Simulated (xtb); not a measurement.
**A workflow on CH3GaOS (SMILES C1[O][GaH][S]1)**

Wanted: an optimisation with harmonic vibrations (singlet CH3GaOS, GFN1-xTB), then a single-point energy (doublet CH3GaOS+, GFN1-xTB), then an optimisation with harmonic vibrations (doublet CH3GaOS+, GFN1-xTB), then a single-point energy (singlet CH3GaOS, GFN1-xTB), then charged excitations (singlet CH3GaOS, GFN1-xTB) of CH3GaOS. 

Program for the calculation: xtb 6.7.1.

## 1. The structure to begin with

The species is CH3GaOS (7 atoms), meant as a singlet with charge 0. As SMILES, `C1[O][GaH][S]1`. The shape comes from GFN2-xTB, which is rough for such elements, and wasn't checked as a minimum. The run starts from this shape.

Bond lengths: C1–O2 1.393 Å, O2–Ga3 1.814 Å, C1–S4 1.864 Å, Ga3–S4 2.227 Å, C1–H5 1.093 Å, C1–H6 1.092 Å, Ga3–H7 1.552 Å. Some angles: C1–O2–Ga3 98.4°, O2–C1–S4 107.8°, O2–Ga3–S4 81.1°, C1–S4–Ga3 72.7°, O2–C1–H5 111.5°, O2–C1–H6 111.4°, S4–C1–H5 108.1°, S4–C1–H6 108.2°, O2–Ga3–H7 125.2°, S4–Ga3–H7 153.7°.

## 2. An optimisation with harmonic vibrations at GFN1-xTB (ALPB thf) (run 1)

.CHRG

```
0
```

.UHF

```
0
```

coord

```
$coord
     -0.897071888621      1.646518372386     -0.046903002413  c
      0.678827418488      0.516518841644      1.734012691957  o
      1.309126670096     -2.406622911495      0.058354742728  ga
     -1.242381543374     -0.585833995895     -2.748795620881  s
     -0.086662840075      3.403944771027     -0.767039833986  h
     -2.774099053689      2.009232404747      0.731588571888  h
      3.012261237176     -4.583738585154      1.038782450707  h
$end
```

Command:

```
xtb coord --ohess tight --alpb thf --gfn 1 | tee run.log
```

Log (excerpt; [...] marks lines left out):

```text
* xtb version 6.7.1
[...]
      * Solvation model:               ALPB
        Solvent                        thf
[...]
        Solvent mass                       7.2106E+01 g/mol
[...]
          :  # basis functions                  34          :
[...]
          :  # electrons                        22          :
[...]
          :  Hamiltonian                  GFN1-xTB          :
[...]
          :  net charge                          0          :
          :  unpaired electrons                  0          :
[...]
   *** convergence criteria satisfied after 9 iterations ***
[...]
   *** GEOMETRY OPTIMIZATION CONVERGED AFTER 8 ITERATIONS ***
[...]
   *** convergence criteria satisfied after 3 iterations ***
[...]
         ::                     SUMMARY                     ::
         :::::::::::::::::::::::::::::::::::::::::::::::::::::
         :: total energy             -13.496430494375 Eh    ::
         :: total w/o Gsasa/hb       -13.489250850083 Eh    ::
         :: gradient norm              0.000130257690 Eh/a0 ::
         :: HOMO-LUMO gap              5.264788609819 eV    ::
         ::.................................................::
         :: SCC energy               -13.561607950138 Eh    ::
         :: -> electrostatic           0.062378041430 Eh    ::
         :: -> Gsolv                  -0.009906301336 Eh    ::
         ::    -> Gelec               -0.002726657044 Eh    ::
         ::    -> Gsasa               -0.013175640857 Eh    ::
         ::    -> Ghb                 -0.000238290853 Eh    ::
         ::    -> Gshift               0.006234287418 Eh    ::
         :: repulsion energy           0.067239294177 Eh    ::
         :: dispersion energy         -0.002061838414 Eh    ::
         :: halogen bond corr.         0.000000000000 Eh    ::
[...]
        11        2.0000           -0.4085160             -11.1163 (HOMO)
        12                         -0.2150386              -5.8515 (LUMO)
[...]
 projected vibrational frequencies (cm⁻¹)
eigval :       -0.00    -0.00    -0.00     0.00     0.00     0.00
eigval :      205.23   332.39   391.21   430.89   506.41   578.39
eigval :      729.76   932.91  1071.23  1215.24  1266.79  1485.51
eigval :     2026.45  2960.35  2965.17
 reduced masses (amu)
   1: 50.66   2: 35.83   3: 39.82   4: 35.03   5: 47.47   6: 25.21   7: 14.86   8: 36.44
   9:  4.03  10: 36.47  11:  3.92  12: 24.57  13: 14.11  14:  3.82  15: 13.37  16:  2.47
  17:  3.05  18:  1.84  19:  1.96  20:  1.76  21:  1.76
[...]
         ::                  THERMODYNAMIC                  ::
         :::::::::::::::::::::::::::::::::::::::::::::::::::::
         :: total free energy         -13.486487690924 Eh   ::
         ::.................................................::
         :: total energy              -13.496430491704 Eh   ::
         :: zero point energy           0.038951932911 Eh   ::
         :: G(RRHO) w/o ZPVE           -0.029009132131 Eh   ::
         :: G(RRHO) contrib.            0.009942800780 Eh   ::
         :::::::::::::::::::::::::::::::::::::::::::::::::::::
[...]
          | TOTAL ENERGY              -13.496430491704 Eh   |
          | TOTAL ENTHALPY            -13.451566538003 Eh   |
          | TOTAL FREE ENERGY         -13.486487690924 Eh   |
          | GRADIENT NORM               0.000130282631 Eh/α |
[...]
```

Standard error:

```text
normal termination of xtb
```

Run time: 0.44 s. Hardware: 1 thread of Intel Xeon Platinum 8488C (Sapphire Rapids), shared host.

## 3. The doublet cation: the energy at GFN1-xTB (ALPB thf) (run 2)

mol.coord

```
$coord
     -0.906085882236      1.660521242970     -0.052099749256  c
      0.702430097785      0.527762712085      1.726019150449  o
      1.321031944681     -2.453998345439      0.029045090535  ga
     -1.181853615602     -0.630866169445     -2.704065803511  s
     -0.130825739608      3.445934485516     -0.761937573449  h
     -2.785380718653      2.029017837272      0.738769531161  h
      2.980665016372     -4.578352865698      1.024269354070  h
$end
```

Command:

```
xtb mol.coord --gfn 1 --alpb thf --scc -c 1 -u 1 > run.log 2> xtb.err
```

Log (excerpt; [...] marks lines left out):

```text
* xtb version 6.7.1
[...]
      * Solvation model:               ALPB
        Solvent                        thf
[...]
        Solvent mass                       7.2106E+01 g/mol
[...]
          :  # basis functions                  34          :
[...]
          :  # electrons                        21          :
[...]
          :  Hamiltonian                  GFN1-xTB          :
[...]
          :  net charge                          1          :
          :  unpaired electrons                  1          :
[...]
   *** convergence criteria satisfied after 13 iterations ***
[...]
         ::                     SUMMARY                     ::
         :::::::::::::::::::::::::::::::::::::::::::::::::::::
         :: total energy             -13.027396877704 Eh    ::
         :: total w/o Gsasa/hb       -13.018267630268 Eh    ::
         :: gradient norm              0.079204939998 Eh/a0 ::
         :: HOMO-LUMO gap              5.424048418518 eV    ::
         ::.................................................::
         :: SCC energy               -13.092574707498 Eh    ::
         :: -> electrostatic           0.153335927661 Eh    ::
         :: -> Gsolv                  -0.076143575835 Eh    ::
         ::    -> Gelec               -0.067014328399 Eh    ::
         ::    -> Gsasa               -0.013175632032 Eh    ::
         ::    -> Ghb                 -0.002187902822 Eh    ::
         ::    -> Gshift               0.006234287418 Eh    ::
         :: repulsion energy           0.067239668670 Eh    ::
         :: dispersion energy         -0.002061838875 Eh    ::
         :: halogen bond corr.         0.000000000000 Eh    ::
[...]
        11        1.0015           -0.5263780             -14.3235 (HOMO)
        12                         -0.3270479              -8.8994 (LUMO)
[...]
          | TOTAL ENERGY              -13.027396877704 Eh   |
          | GRADIENT NORM               0.079204939998 Eh/α |
          | HOMO-LUMO GAP               5.424048418518 eV   |
           -------------------------------------------------
[...]
```

Standard error:

```text
normal termination of xtb
```

It took 0.042 s on 1 thread of Intel Xeon Platinum 8488C (Sapphire Rapids), shared host.

## 4. The doublet cation: an optimisation with harmonic vibrations at GFN1-xTB (ALPB thf) (run 3)

.CHRG

```
1
```

.UHF

```
1
```

struc.tmol

```
$coord
     -0.906085882236      1.660521242970     -0.052099749256  c
      0.702430097785      0.527762712085      1.726019150449  o
      1.321031944681     -2.453998345439      0.029045090535  ga
     -1.181853615602     -0.630866169445     -2.704065803511  s
     -0.130825739608      3.445934485516     -0.761937573449  h
     -2.785380718653      2.029017837272      0.738769531161  h
      2.980665016372     -4.578352865698      1.024269354070  h
$end
```

Command:

```
xtb struc.tmol --gfn 1 --ohess tight --alpb thf > xtb.out 2> xtb.err
```

Log (excerpt; [...] marks lines left out):

```text
* xtb version 6.7.1
[...]
      * Solvation model:               ALPB
        Solvent                        thf
[...]
        Solvent mass                       7.2106E+01 g/mol
[...]
          :  # basis functions                  34          :
[...]
          :  # electrons                        21          :
[...]
          :  Hamiltonian                  GFN1-xTB          :
[...]
          :  net charge                          1          :
          :  unpaired electrons                  1          :
[...]
   *** convergence criteria satisfied after 13 iterations ***
[...]
   *** GEOMETRY OPTIMIZATION CONVERGED AFTER 8 ITERATIONS ***
[...]
   *** convergence criteria satisfied after 3 iterations ***
[...]
         ::                     SUMMARY                     ::
         :::::::::::::::::::::::::::::::::::::::::::::::::::::
         :: total energy             -13.034545332706 Eh    ::
         :: total w/o Gsasa/hb       -13.025279523904 Eh    ::
         :: gradient norm              0.000268395430 Eh/a0 ::
         :: HOMO-LUMO gap              5.135776957073 eV    ::
         ::.................................................::
         :: SCC energy               -13.101339844844 Eh    ::
         :: -> electrostatic           0.151827836022 Eh    ::
         :: -> Gsolv                  -0.076021329009 Eh    ::
         ::    -> Gelec               -0.066755520207 Eh    ::
         ::    -> Gsasa               -0.013331056172 Eh    ::
         ::    -> Ghb                 -0.002169040047 Eh    ::
         ::    -> Gshift               0.006234287418 Eh    ::
         :: repulsion energy           0.068850653311 Eh    ::
         :: dispersion energy         -0.002056141173 Eh    ::
         :: halogen bond corr.         0.000000000000 Eh    ::
[...]
        11        1.0000           -0.5103109             -13.8863 (HOMO)
        12                         -0.3215746              -8.7505 (LUMO)
[...]
          | TOTAL ENERGY              -13.034545327653 Eh   |
          | TOTAL ENTHALPY            -12.992053586384 Eh   |
          | TOTAL FREE ENERGY         -13.027861085570 Eh   |
          | GRADIENT NORM               0.000268487025 Eh/α |
[...]
```

Standard error:

```text
normal termination of xtb
```

Run time: 0.45 s. Hardware: 1 thread of Intel Xeon Platinum 8488C (Sapphire Rapids), shared host.

## 5. A single-point energy at GFN1-xTB (ALPB thf) (run 4)

coord

```
$coord
     -0.883012326254      1.597177623272     -0.069711996737  c
      0.656679828307      0.586552091823      1.696350450293  o
      1.407033380613     -2.496517183243      0.142428658013  ga
     -1.218438713375     -0.524002157097     -2.672469582707  s
     -0.193375674333      3.443836889518     -0.770006704001  h
     -2.773834492032      2.065980880270      0.692698008243  h
      3.004947997074     -4.673028144542      0.980711166897  h
$end
```

Command:

```
xtb coord --alpb thf -u 0 --sp --gfn 1 -P 1 > coord.out
```

Log (excerpt; [...] marks lines left out):

```text
* xtb version 6.7.1
[...]
      * Solvation model:               ALPB
        Solvent                        thf
[...]
        Solvent mass                       7.2106E+01 g/mol
[...]
          :  # basis functions                  34          :
[...]
          :  # electrons                        22          :
[...]
          :  Hamiltonian                  GFN1-xTB          :
[...]
          :  net charge                          0          :
          :  unpaired electrons                  0          :
[...]
   *** convergence criteria satisfied after 10 iterations ***
[...]
         ::                     SUMMARY                     ::
         :::::::::::::::::::::::::::::::::::::::::::::::::::::
         :: total energy             -13.488429235062 Eh    ::
         :: total w/o Gsasa/hb       -13.481153266239 Eh    ::
         :: gradient norm              0.086134337602 Eh/a0 ::
         :: HOMO-LUMO gap              4.772729026091 eV    ::
         ::.................................................::
         :: SCC energy               -13.555224594225 Eh    ::
         :: -> electrostatic           0.061358513636 Eh    ::
         :: -> Gsolv                  -0.010089663285 Eh    ::
         ::    -> Gelec               -0.002813694462 Eh    ::
         ::    -> Gsasa               -0.013331057146 Eh    ::
         ::    -> Ghb                 -0.000179199094 Eh    ::
         ::    -> Gshift               0.006234287418 Eh    ::
         :: repulsion energy           0.068851499965 Eh    ::
         :: dispersion energy         -0.002056140802 Eh    ::
         :: halogen bond corr.         0.000000000000 Eh    ::
[...]
        11        2.0000           -0.3958857             -10.7726 (HOMO)
        12                         -0.2204912              -5.9999 (LUMO)
[...]
          | TOTAL ENERGY              -13.488429235062 Eh   |
          | GRADIENT NORM               0.086134337602 Eh/α |
          | HOMO-LUMO GAP               4.772729026091 eV   |
           -------------------------------------------------
[...]
```

Standard error:

```text
normal termination of xtb
```

It took 0.045 s on 1 thread of Intel Xeon Platinum 8488C (Sapphire Rapids), shared host.

## 6. Ionisation and attachment energies at GFN1-xTB (ALPB thf) (run 5)

.CHRG

```
0
```

.UHF

```
0
```

mol.coord is that of step 3.

Command:

```
xtb mol.coord --alpb thf --vipea > mol.out 2> xtb.err
```

Log (excerpt; [...] marks lines left out):

```text
* xtb version 6.7.1
[...]
      * Solvation model:               ALPB
        Solvent                        thf
[...]
        Solvent mass                       7.2106E+01 g/mol
[...]
          :  # basis functions                  34          :
[...]
          :  # electrons                        22          :
[...]
          :  Hamiltonian                  GFN1-xTB          :
[...]
          :  net charge                          0          :
          :  unpaired electrons                  0          :
[...]
   *** convergence criteria satisfied after 9 iterations ***
[...]
         ::                     SUMMARY                     ::
         :::::::::::::::::::::::::::::::::::::::::::::::::::::
         :: total energy             -13.496430494315 Eh    ::
         :: total w/o Gsasa/hb       -13.489250860306 Eh    ::
         :: gradient norm              0.000130748716 Eh/a0 ::
         :: HOMO-LUMO gap              5.264797577951 eV    ::
         ::.................................................::
         :: SCC energy               -13.561608324109 Eh    ::
         :: -> electrostatic           0.062377768038 Eh    ::
         :: -> Gsolv                  -0.009906263057 Eh    ::
         ::    -> Gelec               -0.002726629048 Eh    ::
         ::    -> Gsasa               -0.013175632032 Eh    ::
         ::    -> Ghb                 -0.000238289394 Eh    ::
         ::    -> Gshift               0.006234287418 Eh    ::
         :: repulsion energy           0.067239668670 Eh    ::
         :: dispersion energy         -0.002061838875 Eh    ::
         :: halogen bond corr.         0.000000000000 Eh    ::
[...]
        12        1.0000           -0.1174557              -3.1961 (HOMO)
        13                         -0.0811192              -2.2074 (LUMO)
[...]
          | TOTAL ENERGY              -13.660364722176 Eh   |
          | GRADIENT NORM               0.120325114011 Eh/α |
          | HOMO-LUMO GAP               0.988765723886 eV   |
           -------------------------------------------------
[...]
```

Standard error:

```text
normal termination of xtb
```

Run time: 0.064 s. Hardware: 1 thread of Intel Xeon Platinum 8488C (Sapphire Rapids), shared host.

## 7. What came out

| quantity | value |
| --- | --- |
| run 1, GFN1-xTB: total energy at the end | -13.49643 Eh |
| run 1, GFN1-xTB: dipole moment | 2.06 D |
| run 1, GFN1-xTB: HOMO energy | -11.12 eV |
| run 1, GFN1-xTB: LUMO energy | -5.85 eV |
| run 1, GFN1-xTB: HOMO–LUMO gap | 5.26 eV |
| run 1, GFN1-xTB: dispersion energy | -5.41 kJ/mol |
| run 1, GFN1-xTB: solvent term in the energy | -26.0 kJ/mol |
| run 1, GFN1-xTB: lowest harmonic wavenumber | 205 cm⁻¹ |
| run 1, GFN1-xTB: highest harmonic wavenumber | 2965 cm⁻¹ |
| run 1, GFN1-xTB: zero-point energy | 102.3 kJ/mol |
| doublet cation, run 2: total energy | -13.02740 Eh |
| doublet cation, run 2: HOMO energy (partly filled) | -14.32 eV |
| doublet cation, run 2: LUMO energy | -8.90 eV |
| doublet cation, run 2: dispersion energy | -5.41 kJ/mol |
| doublet cation, run 2: solvent term in the energy | -199.9 kJ/mol |
| doublet cation, run 3: total energy at the end | -13.03455 Eh |
| doublet cation, run 3: HOMO energy (partly filled) | -13.89 eV |
| doublet cation, run 3: LUMO energy | -8.75 eV |
| doublet cation, run 3: dispersion energy | -5.40 kJ/mol |
| doublet cation, run 3: solvent term in the energy | -199.6 kJ/mol |
| doublet cation, run 3: lowest harmonic wavenumber | 177 cm⁻¹ |
| doublet cation, run 3: highest harmonic wavenumber | 2831 cm⁻¹ |
| doublet cation, run 3: zero-point energy | 94.8 kJ/mol |
| run 4, GFN1-xTB: total energy | -13.48843 Eh |
| run 4, GFN1-xTB: dipole moment | 2.60 D |
| run 4, GFN1-xTB: HOMO energy | -10.77 eV |
| adiabatic ionisation energy (to the doublet cation, no zero-point term) | 12.569 eV |

xTB total energies overstate such differences by several eV unless an empirical shift is taken off; none is applied here. The adiabatic ionisation energy (to the doublet cation, no zero-point term) is 12.57 eV (1213 kJ/mol). All 15 modes (run 1, GFN1-xTB) are real, so the shape is a minimum at this level. Mulliken charges (doublet cation, run 2) run from -0.47 on O2 to +0.72 on Ga3. All 15 modes (doublet cation, run 3) are real, so the shape is a minimum at this level.
